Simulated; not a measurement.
# Ge3Te2O: one candidate of a structure search

Aim: relax a trial structure of Ge3Te2O and see where it ends.

Program: an electronic-structure code. Level of theory: DFT PBE, scalar-relativistic, plane waves, PAW. These are calculated values, not measurements.

1 further run of the same task is left out (it didn't finish).

### 1 The starting structure

The structure is trigonal, space group P-3m1 (No. 164). Conventional cell: a = 4.039 Å, b = 4.039 Å, c = 10.021 Å, α = 90.00°, β = 90.00°, γ = 120.00°. Ge (site symmetry 3m) has 3 O at 2.78 Å and 3 Te at 2.92 Å in its first shell of neighbours. Around Ge (site symmetry -3m) lie 6 Te at 2.90 Å. Te (site symmetry 3m) is surrounded by 6 Ge at 2.90 to 2.92 Å. Around O (site symmetry -3m) lie 6 Ge at 2.78 Å.

As a file:

```cif
data_structure
_symmetry_space_group_name_H-M 'P-3m1'
_symmetry_Int_Tables_number 164
_cell_length_a 4.0385
_cell_length_b 4.0385
_cell_length_c 10.0211
_cell_angle_alpha 90.000
_cell_angle_beta 90.000
_cell_angle_gamma 120.000
_cell_volume 141.54
loop_
_atom_site_label
_atom_site_type_symbol
_atom_site_symmetry_multiplicity
_atom_site_Wyckoff_symbol
_atom_site_fract_x
_atom_site_fract_y
_atom_site_fract_z
_atom_site_occupancy
Ge1 Ge 2 d 0.33333 0.66667 0.34809 1
Ge2 Ge 1 a 0.00000 0.00000 0.00000 1
Te1 Te 2 d 0.33333 0.66667 0.82714 1
O1 O 1 b 0.00000 0.00000 0.50000 1
```

Recipe of the guess: species swapped into a database cell of Sn2GeTe3 (P-3m1, No. 164), with Te on the Sn sites, O on the Ge sites and Ge on the Te sites. The dimensions are guesses.

### 2 Probe: one point on a coarse mesh

Input file input.yaml:

```yaml
crystal:
  lattice:
    - [4.03851634, 0.0, 0.0]
    - [-2.01925817, 3.49745774, 0.0]
    - [0.0, 0.0, 10.02114468]
  atoms:
    - { symbol: Ge, position: [0.33333333, 0.66666667, 0.34809199] }
    - { symbol: Ge, position: [0.66666667, 0.33333333, 0.65190801] }
    - { symbol: Ge, position: [0.0, 0.0, 0.0] }
    - { symbol: Te, position: [0.33333333, 0.66666667, 0.82713503] }
    - { symbol: Te, position: [0.66666667, 0.33333333, 0.17286497] }
    - { symbol: O, position: [0.0, 0.0, 0.5] }
basis:
  ecutwfc: 420
kpoints:
  mp_grid: { grid: [6, 6, 2] }
hamiltonian:
  xc: pbe
scf:
  occupations: { method: gaussian, width: 0.1 }
  lower_state_search: "off"
output:
  forces: true
  stress: true
  eigenvalues: true
```

On the command line:

```sh
$ dft run input.yaml --threads 1 --pin off --max-ram 2560MiB --backend cpu --events-out ev --progress --plain --runs-dir out
```

Log (excerpt; [...] marks lines left out):

```text
Warning: RAYON_NUM_THREADS=1 ignored (pool sized by the plan → 1); use --threads N
[...]
Pseudopotentials: kind: paw
Pseudopotential: Ge, paw, valence charge 14, recommended cutoff 420 eV (normal), Ge.paw
Pseudopotential: Te, paw, valence charge 16, recommended cutoff 420 eV (normal), Te.paw
Pseudopotential: O, paw, valence charge 6, recommended cutoff 420 eV (normal), O.paw
Functional definition: PBE
[...]
Crystal: 6 atoms, lattice volume = 141.544 Å³
Basis set: ecut = 420 eV, 2793 PW (Γ), exchange–correlation on 54×54×144 points (8 copies of the dense FFT grid, shifted against one another)
Bands: 48, of which v1, the nominal top of the filled ones, is band 40 counted from 1 (39 counted from 0)
Symmetry: 12 space group operations
[...]
SCF converged after 8 iterations
Free energy (F): -27409.744577 eV
[...]
E sigma→0 (E₀):  -27409.743332 eV
Entropy (-TS):   -0.002490 eV (-0.415 meV/atom)
Fermi energy:    8.847683 eV
[...]
--- Forces (eV/Å), atoms counted from 1 ---
  atom   1  Ge     0.00000000    -0.00000000     1.58336016
  atom   2  Ge    -0.00000000     0.00000000    -1.58336016
  atom   3  Ge     0.00000000     0.00000000     0.00000000
  atom   4  Te    -0.00000000    -0.00000000    -0.22339177
  atom   5  Te     0.00000000     0.00000000     0.22339177
  atom   6  O      0.00000000    -0.00000000     0.00000000
[...]
--- Stress (GPa, compression-positive) ---
       -1.761243       0.000000      -0.000000
        0.000000      -1.761243       0.000000
       -0.000000       0.000000      -2.336944
  P = ⅓ Tr σ = -1.9531 GPa (-19.531 kbar)
--- Band table (eV; the first three rows and the last of 14) ---
[...]
```

Run time: 4.9 s. Hardware: 1 thread of Arm Neoverse V2, shared host; peak memory 0.41 GiB.

From the probe: pressure -2.0 GPa, largest force 1.58 eV/Å, gap on this mesh none (metal). A guess like this is first relaxed loosely on the coarse mesh.

[end of part 1 of 3]
